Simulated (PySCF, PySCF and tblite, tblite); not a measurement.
# C5H9GeN: a scan of pyramidal angle, part 3 of 4

PySCF and tblite. Atoms count from 0. Earlier steps stand in the parts before.

## Step 14: Couplings, coordinate held at -29.5: B3LYP/pcseg-1+pcJ-1

What the job is given:

```
{"job": {"kind": "j", "xc": "B3LYP", "basis": {"default": "pcseg-1", "H": "pcJ-1", "N": "pcJ-1"}, "nuclei": ["H", "N"], "every": 2, "pop": false}, "charge": 0, "multiplicity": 1}
C     -0.552859     2.829382    -0.321031
C     -0.239885     1.687072    -0.148649
C      0.105486     0.292586     0.067660
C      1.621661     0.157283     0.196344
C     -0.454994    -0.637597    -1.034327
Ge    -1.081013    -1.823409     0.423907
N     -0.622440    -0.247058     1.234669
H     -0.819680     3.831992    -0.476696
H      2.110733     0.533717    -0.700216
H      1.879322    -0.893472     0.334119
H      1.980547     0.726516     1.052763
H      0.302060    -0.984324    -1.732703
H     -1.258706    -0.159743    -1.590305
H     -0.271673    -3.075596     0.735472
H     -2.539546    -2.140337     0.646533
H     -0.168464    -0.072447     2.120301
```

Standard output:

```text
coarse grid: 60688 points
cycle   1  E = -2327.3020407252  dE =  2.541e-01  |g| = 6.063e-01  |ddm| = 4.280e+00
cycle   2  E = -2327.2072790748  dE =  9.476e-02  |g| = 8.660e-01  |ddm| = 1.498e+00
cycle   3  E = -2327.3872401680  dE = -1.800e-01  |g| = 1.623e-01  |ddm| = 9.889e-01
cycle   4  E = -2327.3925633239  dE = -5.323e-03  |g| = 5.895e-02  |ddm| = 2.023e-01
cycle   5  E = -2327.3931716185  dE = -6.083e-04  |g| = 3.329e-02  |ddm| = 7.208e-02
cycle   6  E = -2327.3934388362  dE = -2.672e-04  |g| = 5.238e-03  |ddm| = 3.194e-02
cycle   7  E = -2327.3934454235  dE = -6.587e-06  |g| = 1.854e-03  |ddm| = 8.099e-03
final grid: 128424 points
cycle   8  E = -2327.3934436797  dE =  1.153e-06  |g| = 2.862e-03  |ddm| = 5.657e-03
cycle   9  E = -2327.3934400256  dE =  3.654e-06  |g| = 4.740e-03  |ddm| = 8.143e-03
cycle  10  E = -2327.3934456525  dE = -5.627e-06  |g| = 7.560e-04  |ddm| = 5.218e-03
cycle  11  E = -2327.3934457949  dE = -1.425e-07  |g| = 7.514e-05  |ddm| = 6.775e-04
cycle  12  E = -2327.3934457964  dE = -1.413e-09  |g| = 1.335e-05  |ddm| = 8.560e-05
cycle  13  E = -2327.3934457964  dE = -3.729e-11  |g| = 4.130e-06  |ddm| = 1.939e-05
converged SCF energy = -2327.3934457964

Indirect spin-spin couplings (Hz)
  i      j    bonds     total        FC       PSO       DSO        SD
  6 N    7 H    4      1.267     1.269    -0.046     0.065    -0.022
  6 N    8 H    3     -1.553    -1.623    -0.044     0.133    -0.018
  6 N    9 H    3     -0.270    -0.246     0.038    -0.088     0.026
  6 N   10 H    3     -1.030    -0.916    -0.059    -0.080     0.025
  6 N   11 H    3     -5.943    -6.021    -0.106     0.164     0.020
  6 N   12 H    3      0.050     0.083    -0.069     0.029     0.007
  6 N   13 H    2      0.851     0.548    -0.099     0.376     0.025
  6 N   14 H    2     -9.253    -9.542    -0.015     0.265     0.038
  6 N   15 H    1    -76.122   -72.797    -2.340    -0.583    -0.402
  7 H    8 H    5     -0.387    -0.086     0.414    -0.715         -
  7 H    9 H    5     -0.942    -0.519     0.876    -1.299         -
  7 H   10 H    5     -0.230     0.070     0.430    -0.730         -
  7 H   11 H    5     -0.261     0.043     0.655    -0.959         -
  7 H   13 H    6     -0.829     0.033     0.523    -1.386         -
  7 H   14 H    6     -0.408     0.019     0.369    -0.796         -
  8 H    9 H    2    -12.802   -12.654     1.957    -2.105         -
  8 H   10 H    2    -13.993   -13.758     1.992    -2.227         -
  8 H   11 H    4      0.634    -0.113    -0.835     1.581         -
  8 H   12 H    4     -0.260    -0.225     0.586    -0.621         -
  8 H   13 H    5     -0.586    -0.208     0.504    -0.882         -
  8 H   14 H    5     -1.865    -0.295     0.753    -2.323         -
  8 H   15 H    4     -0.666    -0.413     1.218    -1.471         -
  9 H   10 H    2    -12.251   -12.128     1.929    -2.052         -
  9 H   11 H    4      0.655    -0.140    -0.687     1.482         -
  9 H   13 H    5      1.167     0.278    -0.799     1.689         -
  9 H   14 H    5     -2.797    -0.179     0.441    -3.059         -
  9 H   15 H    4      0.261    -0.193    -0.123     0.576         -
 10 H   11 H    4      1.052     1.302     1.111    -1.360         -
 10 H   12 H    4      1.839     2.269     1.282    -1.711         -
 10 H   14 H    5     -1.665    -0.180     0.731    -2.215         -
 10 H   15 H    4      0.418    -0.302    -1.241     1.961         -
 11 H   12 H    2    -13.913   -14.395     1.934    -1.452         -
 11 H   13 H    3      0.141     0.730     0.106    -0.694         -
 11 H   14 H    3      0.362     2.991     0.770    -3.398         -
 11 H   15 H    4      4.864     5.413     1.738    -2.287         -
 12 H   13 H    3      2.242     5.114     0.838    -3.710         -
 12 H   14 H    3      0.557     1.280     0.064    -0.787         -
 12 H   15 H    4     -1.521    -1.066     2.036    -2.491         -
 13 H   14 H    2     36.308    40.066     0.481    -4.239         -
 13 H   15 H    3     -1.050    -0.094     0.555    -1.510         -
 14 H   15 H    3     -0.751     0.792     1.195    -2.738         -
```

Run time: 50 s. Hardware: 1 thread of Intel Xeon Platinum 8488C, shared host; peak memory 1.1 GiB.

Key values: HOMO -6.44 eV, LUMO -0.25 eV; dipole 1.29 D.

## Step 15: Couplings, coordinate held at 0: B3LYP/pcseg-1+pcJ-1

What the job is given:

```
{"job": {"kind": "j", "xc": "B3LYP", "basis": {"default": "pcseg-1", "H": "pcJ-1", "N": "pcJ-1"}, "nuclei": ["H", "N"], "every": 2, "pop": false}, "charge": 0, "multiplicity": 1}
C     -0.698983     2.717117    -0.208464
C     -0.271700     1.604558    -0.094641
C      0.203414     0.241053     0.071539
C      1.731902     0.238573     0.114239
C     -0.361548    -0.700958    -1.022020
Ge    -1.211768    -1.765082     0.419133
N     -0.386625    -0.399001     1.249887
H     -1.063382     3.695187    -0.318542
H      2.133865     0.642226    -0.812702
H      2.085345    -0.781775     0.249971
H      2.086190     0.847124     0.944102
H      0.421209    -1.177992    -1.606156
H     -1.041733    -0.188557    -1.698570
H     -0.678222    -3.142742     0.781288
H     -2.720928    -1.804471     0.574453
H     -0.228780     0.005086     2.157034
```

Standard output:

```text
coarse grid: 60688 points
cycle   1  E = -2327.3017805372  dE =  2.744e-01  |g| = 6.081e-01  |ddm| = 4.263e+00
cycle   2  E = -2327.2146967399  dE =  8.708e-02  |g| = 8.538e-01  |ddm| = 1.429e+00
cycle   3  E = -2327.3866472575  dE = -1.720e-01  |g| = 1.566e-01  |ddm| = 9.461e-01
cycle   4  E = -2327.3916626460  dE = -5.015e-03  |g| = 5.771e-02  |ddm| = 1.971e-01
cycle   5  E = -2327.3922436662  dE = -5.810e-04  |g| = 3.257e-02  |ddm| = 6.924e-02
cycle   6  E = -2327.3925000110  dE = -2.563e-04  |g| = 4.833e-03  |ddm| = 3.087e-02
cycle   7  E = -2327.3925055558  dE = -5.545e-06  |g| = 1.756e-03  |ddm| = 7.079e-03
final grid: 128424 points
cycle   8  E = -2327.3924370787  dE =  9.880e-07  |g| = 2.658e-03  |ddm| = 5.031e-03
cycle   9  E = -2327.3924340396  dE =  3.039e-06  |g| = 4.360e-03  |ddm| = 7.653e-03
cycle  10  E = -2327.3924387799  dE = -4.740e-06  |g| = 6.806e-04  |ddm| = 4.848e-03
cycle  11  E = -2327.3924388952  dE = -1.153e-07  |g| = 7.365e-05  |ddm| = 6.101e-04
cycle  12  E = -2327.3924388966  dE = -1.402e-09  |g| = 1.136e-05  |ddm| = 8.339e-05
cycle  13  E = -2327.3924388967  dE = -1.910e-11  |g| = 3.753e-06  |ddm| = 1.671e-05
converged SCF energy = -2327.3924388967

Indirect spin-spin couplings (Hz)
  i      j    bonds     total        FC       PSO       DSO        SD
  6 N    7 H    4      0.906     0.924    -0.052     0.070    -0.037
  6 N    8 H    3     -4.990    -5.059    -0.040     0.122    -0.013
  6 N    9 H    3     -0.940    -0.869     0.058    -0.122    -0.007
  6 N   10 H    3     -1.244    -1.125    -0.050    -0.090     0.021
  6 N   11 H    3     -2.867    -2.896    -0.100     0.115     0.015
  6 N   12 H    3     -2.165    -2.183    -0.097     0.097     0.017
  6 N   13 H    2     -3.815    -4.129    -0.045     0.324     0.035
  6 N   14 H    2     -3.814    -4.135    -0.045     0.335     0.031
  6 N   15 H    1    -91.878   -88.641    -2.195    -0.611    -0.432
  7 H    8 H    5     -0.405    -0.097     0.428    -0.735         -
  7 H    9 H    5     -0.973    -0.537     0.881    -1.317         -
  7 H   10 H    5     -0.239     0.063     0.420    -0.722         -
  7 H   11 H    5     -0.412    -0.064     0.731    -1.078         -
  7 H   12 H    5     -0.167    -0.032     0.238    -0.373         -
  7 H   13 H    6     -0.934     0.054     0.515    -1.502         -
  7 H   14 H    6     -0.276    -0.014     0.297    -0.559         -
  8 H    9 H    2    -12.494   -12.244     2.001    -2.251         -
  8 H   10 H    2    -13.829   -13.558     2.022    -2.293         -
  8 H   11 H    4      0.588    -0.082    -0.711     1.381         -
  8 H   12 H    4     -0.151    -0.245     0.326    -0.233         -
  8 H   13 H    5     -0.775    -0.156     0.566    -1.185         -
  8 H   14 H    5     -1.503    -0.181     0.729    -2.051         -
  8 H   15 H    4     -0.767    -0.503     1.360    -1.624         -
  9 H   10 H    2    -12.753   -12.535     1.952    -2.170         -
  9 H   11 H    4      0.640    -0.227    -0.903     1.769         -
  9 H   12 H    4     -0.155     0.148     1.076    -1.379         -
  9 H   13 H    5      0.333     0.093    -0.381     0.621         -
  9 H   14 H    5     -2.189    -0.073     0.541    -2.657         -
 10 H   11 H    4      0.983     1.215     1.102    -1.333         -
 10 H   12 H    4      0.621     1.007     1.226    -1.612         -
 10 H   13 H    5     -0.392     0.137     0.522    -1.051         -
 10 H   14 H    5     -1.430    -0.168     0.729    -1.991         -
 10 H   15 H    4      0.454    -0.097    -0.708     1.259         -
 11 H   12 H    2    -14.263   -14.754     1.925    -1.433         -
 11 H   13 H    3      0.031     0.688     0.081    -0.738         -
 11 H   14 H    3      0.894     3.601     0.785    -3.492         -
 11 H   15 H    4      1.622     2.111     1.964    -2.453         -
 12 H   13 H    3      1.201     3.987     0.801    -3.586         -
 12 H   14 H    3      0.468     1.102     0.058    -0.692         -
 12 H   15 H    4      1.219     1.663     1.920    -2.365         -
 13 H   14 H    2     40.817    44.452     0.466    -4.101         -
 13 H   15 H    3     -3.267    -2.045     1.059    -2.281         -
 14 H   15 H    3     -3.299    -2.075     1.036    -2.260         -
```

Run time: 47 s. Hardware: 1 thread of Intel Xeon Platinum 8488C, shared host; peak memory 1.1 GiB.

Key values: HOMO -6.20 eV, LUMO -0.17 eV; dipole 0.45 D.

## Step 16: Couplings, coordinate held at 29.5: B3LYP/pcseg-1+pcJ-1

What the job is given:

```
{"job": {"kind": "j", "xc": "B3LYP", "basis": {"default": "pcseg-1", "H": "pcJ-1", "N": "pcJ-1"}, "nuclei": ["H", "N"], "every": 2, "pop": false}, "charge": 0, "multiplicity": 1}
C     -0.831245     2.573534    -0.077205
C     -0.307512     1.497561    -0.034574
C      0.287930     0.178651     0.070609
C      1.810128     0.306202     0.044690
C     -0.274283    -0.767239    -1.018893
Ge    -1.304497    -1.667183     0.412463
N     -0.155592    -0.539802     1.287456
H     -1.276526     3.522209    -0.131277
H      2.134132     0.733944    -0.901962
H      2.253651    -0.678074     0.172948
H      2.145122     0.948902     0.856321
H      0.508760    -1.364989    -1.479667
H     -0.825398    -0.241695    -1.795333
H     -1.032469    -3.099117     0.808626
H     -2.801133    -1.424430     0.506254
H     -0.318875     0.057013     2.086001
```

Standard output:

```text
coarse grid: 60688 points
cycle   1  E = -2327.3058341199  dE =  2.443e-01  |g| = 6.024e-01  |ddm| = 4.235e+00
cycle   2  E = -2327.2150052786  dE =  9.083e-02  |g| = 8.559e-01  |ddm| = 1.432e+00
cycle   3  E = -2327.3890555801  dE = -1.741e-01  |g| = 1.639e-01  |ddm| = 9.521e-01
cycle   4  E = -2327.3946722489  dE = -5.617e-03  |g| = 5.525e-02  |ddm| = 2.026e-01
cycle   5  E = -2327.3951773419  dE = -5.051e-04  |g| = 3.286e-02  |ddm| = 6.738e-02
cycle   6  E = -2327.3954379548  dE = -2.606e-04  |g| = 5.548e-03  |ddm| = 3.125e-02
cycle   7  E = -2327.3954452069  dE = -7.252e-06  |g| = 1.919e-03  |ddm| = 7.859e-03
final grid: 128424 points
cycle   8  E = -2327.3954367125  dE =  1.206e-06  |g| = 2.934e-03  |ddm| = 6.224e-03
cycle   9  E = -2327.3954327437  dE =  3.969e-06  |g| = 4.923e-03  |ddm| = 8.642e-03
cycle  10  E = -2327.3954387498  dE = -6.006e-06  |g| = 8.306e-04  |ddm| = 5.509e-03
cycle  11  E = -2327.3954389216  dE = -1.718e-07  |g| = 8.533e-05  |ddm| = 7.432e-04
cycle  12  E = -2327.3954389235  dE = -1.884e-09  |g| = 1.383e-05  |ddm| = 9.733e-05
cycle  13  E = -2327.3954389236  dE = -4.502e-11  |g| = 4.261e-06  |ddm| = 1.919e-05
converged SCF energy = -2327.3954389236

Indirect spin-spin couplings (Hz)
  i      j    bonds     total        FC       PSO       DSO        SD
  6 N    7 H    4      0.302     0.330    -0.065     0.081    -0.044
  6 N    8 H    3     -7.572    -7.630    -0.051     0.120    -0.011
  6 N    9 H    3     -1.483    -1.402     0.066    -0.139    -0.008
  6 N   10 H    3     -0.950    -0.850    -0.028    -0.093     0.021
  6 N   11 H    3     -0.047    -0.040    -0.070     0.056     0.006
  6 N   12 H    3     -4.727    -4.806    -0.096     0.153     0.023
  6 N   13 H    2     -9.094    -9.365    -0.021     0.254     0.038
  6 N   14 H    2      0.777     0.474    -0.097     0.382     0.019
  6 N   15 H    1    -76.683   -73.420    -2.265    -0.579    -0.418
  7 H    8 H    5     -0.373    -0.062     0.440    -0.751         -
  7 H    9 H    5     -0.998    -0.553     0.884    -1.329         -
  7 H   10 H    5     -0.234     0.066     0.403    -0.703         -
  7 H   11 H    5     -0.614    -0.211     0.795    -1.197         -
  7 H   12 H    5     -0.184    -0.038     0.259    -0.405         -
  7 H   13 H    6     -1.047     0.079     0.509    -1.636         -
  8 H    9 H    2    -12.358   -12.052     2.026    -2.332         -
  8 H   10 H    2    -13.731   -13.436     2.035    -2.330         -
  8 H   11 H    4      0.448    -0.113    -0.508     1.069         -
  8 H   13 H    5     -0.981    -0.172     0.625    -1.435         -
  8 H   14 H    5     -1.232    -0.102     0.698    -1.828         -
  8 H   15 H    4     -0.610    -0.356     1.425    -1.678         -
  9 H   10 H    2    -13.170   -12.906     1.956    -2.220         -
  9 H   11 H    4      0.581    -0.314    -1.024     1.919         -
  9 H   12 H    4     -0.210     0.025     0.983    -1.218         -
  9 H   13 H    5     -0.164    -0.006    -0.082    -0.076         -
  9 H   14 H    5     -1.677     0.114     0.621    -2.411         -
 10 H   11 H    4      0.730     0.954     1.093    -1.317         -
 10 H   12 H    4     -0.239     0.115     1.169    -1.522         -
 10 H   13 H    5     -0.610     0.102     0.609    -1.321         -
 10 H   14 H    5     -1.156    -0.069     0.709    -1.796         -
 10 H   15 H    4      0.319    -0.157    -0.323     0.798         -
 11 H   12 H    2    -14.092   -14.569     1.940    -1.462         -
 11 H   13 H    3      0.404     1.100     0.071    -0.767         -
 11 H   14 H    3      2.059     4.864     0.817    -3.622         -
 11 H   15 H    4     -1.487    -0.967     2.029    -2.550         -
 12 H   13 H    3      0.755     3.459     0.784    -3.488         -
 12 H   14 H    3      0.796     1.355     0.073    -0.632         -
 12 H   15 H    4      4.089     4.596     1.635    -2.141         -
 13 H   14 H    2     36.314    40.108     0.486    -4.280         -
 13 H   15 H    3     -0.499     1.073     1.240    -2.812         -
 14 H   15 H    3     -0.760     0.170     0.522    -1.453         -
```

It took 47 s on 1 thread of Intel Xeon Platinum 8488C, shared host; peak memory 1.1 GiB.

Key values: HOMO -6.42 eV, LUMO -0.14 eV; dipole 0.59 D.

## Step 17: Couplings, coordinate held at -16.2: B3LYP/pcseg-1+pcJ-1

What the job is given:

```
{"job": {"kind": "j", "xc": "B3LYP", "basis": {"default": "pcseg-1", "H": "pcJ-1", "N": "pcJ-1"}, "nuclei": ["H", "N"], "every": 2, "pop": false}, "charge": 0, "multiplicity": 1}
C     -0.605570     2.789583    -0.277364
C     -0.247753     1.656561    -0.131044
C      0.147511     0.271724     0.066090
C      1.671078     0.187290     0.159793
C     -0.419882    -0.663085    -1.030695
Ge    -1.129558    -1.812182     0.421080
N     -0.527495    -0.312170     1.231254
H     -0.910931     3.784212    -0.415438
H      2.127662     0.571100    -0.750148
H      1.965621    -0.851764     0.303070
H      2.027440     0.776081     1.003239
H      0.345924    -1.059265    -1.692003
H     -1.180822    -0.167208    -1.629109
H     -0.419788    -3.126481     0.732662
H     -2.610732    -2.023247     0.640306
H     -0.240467    -0.005406     2.146690
```

Standard output:

```text
coarse grid: 60688 points
cycle   1  E = -2327.3015496651  dE =  2.694e-01  |g| = 6.082e-01  |ddm| = 4.273e+00
cycle   2  E = -2327.2111269884  dE =  9.042e-02  |g| = 8.599e-01  |ddm| = 1.455e+00
cycle   3  E = -2327.3867682193  dE = -1.756e-01  |g| = 1.585e-01  |ddm| = 9.637e-01
cycle   4  E = -2327.3918604091  dE = -5.092e-03  |g| = 5.874e-02  |ddm| = 1.995e-01
cycle   5  E = -2327.3924686784  dE = -6.083e-04  |g| = 3.285e-02  |ddm| = 7.078e-02
cycle   6  E = -2327.3927291346  dE = -2.605e-04  |g| = 4.939e-03  |ddm| = 3.131e-02
cycle   7  E = -2327.3927349676  dE = -5.833e-06  |g| = 1.776e-03  |ddm| = 7.459e-03
final grid: 128424 points
cycle   8  E = -2327.3927043644  dE =  1.023e-06  |g| = 2.704e-03  |ddm| = 5.153e-03
cycle   9  E = -2327.3927012002  dE =  3.164e-06  |g| = 4.440e-03  |ddm| = 7.716e-03
cycle  10  E = -2327.3927061313  dE = -4.931e-06  |g| = 6.867e-04  |ddm| = 4.902e-03
cycle  11  E = -2327.3927062488  dE = -1.174e-07  |g| = 7.159e-05  |ddm| = 6.155e-04
cycle  12  E = -2327.3927062501  dE = -1.306e-09  |g| = 1.204e-05  |ddm| = 8.197e-05
cycle  13  E = -2327.3927062501  dE = -3.274e-11  |g| = 3.940e-06  |ddm| = 1.772e-05
converged SCF energy = -2327.3927062501

Indirect spin-spin couplings (Hz)
  i      j    bonds     total        FC       PSO       DSO        SD
  6 N    7 H    4      1.159     1.166    -0.047     0.066    -0.027
  6 N    8 H    3     -3.069    -3.141    -0.039     0.127    -0.017
  6 N    9 H    3     -0.591    -0.539     0.048    -0.106     0.006
  6 N   10 H    3     -1.191    -1.074    -0.052    -0.086     0.021
  6 N   11 H    3     -5.164    -5.219    -0.110     0.147     0.018
  6 N   12 H    3     -0.550    -0.534    -0.082     0.054     0.012
  6 N   13 H    2     -0.542    -0.859    -0.082     0.366     0.032
  6 N   14 H    2     -7.371    -7.682    -0.011     0.288     0.034
  6 N   15 H    1    -86.772   -83.516    -2.233    -0.602    -0.421
  7 H    8 H    5     -0.400    -0.095     0.421    -0.725         -
  7 H    9 H    5     -0.957    -0.529     0.878    -1.306         -
  7 H   10 H    5     -0.236     0.064     0.425    -0.725         -
  7 H   11 H    5     -0.309     0.010     0.684    -1.003         -
  7 H   13 H    6     -0.867     0.038     0.519    -1.424         -
  7 H   14 H    6     -0.360     0.007     0.343    -0.710         -
  8 H    9 H    2    -12.586   -12.390     1.982    -2.179         -
  8 H   10 H    2    -13.892   -13.642     2.008    -2.258         -
  8 H   11 H    4      0.635    -0.086    -0.797     1.517         -
  8 H   12 H    4     -0.214    -0.225     0.494    -0.482         -
  8 H   13 H    5     -0.657    -0.189     0.521    -0.990         -
  8 H   14 H    5     -1.730    -0.258     0.747    -2.219         -
  8 H   15 H    4     -0.801    -0.538     1.302    -1.565         -
  9 H   10 H    2    -12.509   -12.341     1.943    -2.111         -
  9 H   11 H    4      0.654    -0.161    -0.758     1.573         -
  9 H   13 H    5      0.792     0.188    -0.624     1.228         -
  9 H   14 H    5     -2.550    -0.152     0.482    -2.879         -
  9 H   15 H    4      0.184    -0.147     0.303     0.027         -
 10 H   11 H    4      1.019     1.261     1.107    -1.349         -
 10 H   12 H    4      1.330     1.740     1.261    -1.670         -
 10 H   13 H    5     -0.229     0.172     0.467    -0.868         -
 10 H   14 H    5     -1.577    -0.191     0.732    -2.118         -
 10 H   15 H    4      0.454    -0.161    -0.928     1.543         -
 11 H   12 H    2    -14.034   -14.520     1.930    -1.443         -
 11 H   13 H    3     -0.063     0.521     0.085    -0.670         -
 11 H   14 H    3      0.419     3.102     0.776    -3.459         -
 11 H   15 H    4      3.886     4.413     1.889    -2.416         -
 12 H   13 H    3      1.729     4.537     0.819    -3.627         -
 12 H   14 H    3      0.486     1.204     0.066    -0.784         -
 12 H   15 H    4     -0.608    -0.192     1.992    -2.409         -
 13 H   14 H    2     39.671    43.356     0.471    -4.157         -
 13 H   15 H    3     -3.148    -1.990     0.859    -2.018         -
 14 H   15 H    3     -2.089    -0.793     1.136    -2.433         -
```

Run time: 49 s. Hardware: 1 thread of Intel Xeon Platinum 8488C, shared host; peak memory 1.1 GiB.

In short: HOMO -6.27 eV, LUMO -0.21 eV; dipole 0.84 D.

[end of part 3 of 4]
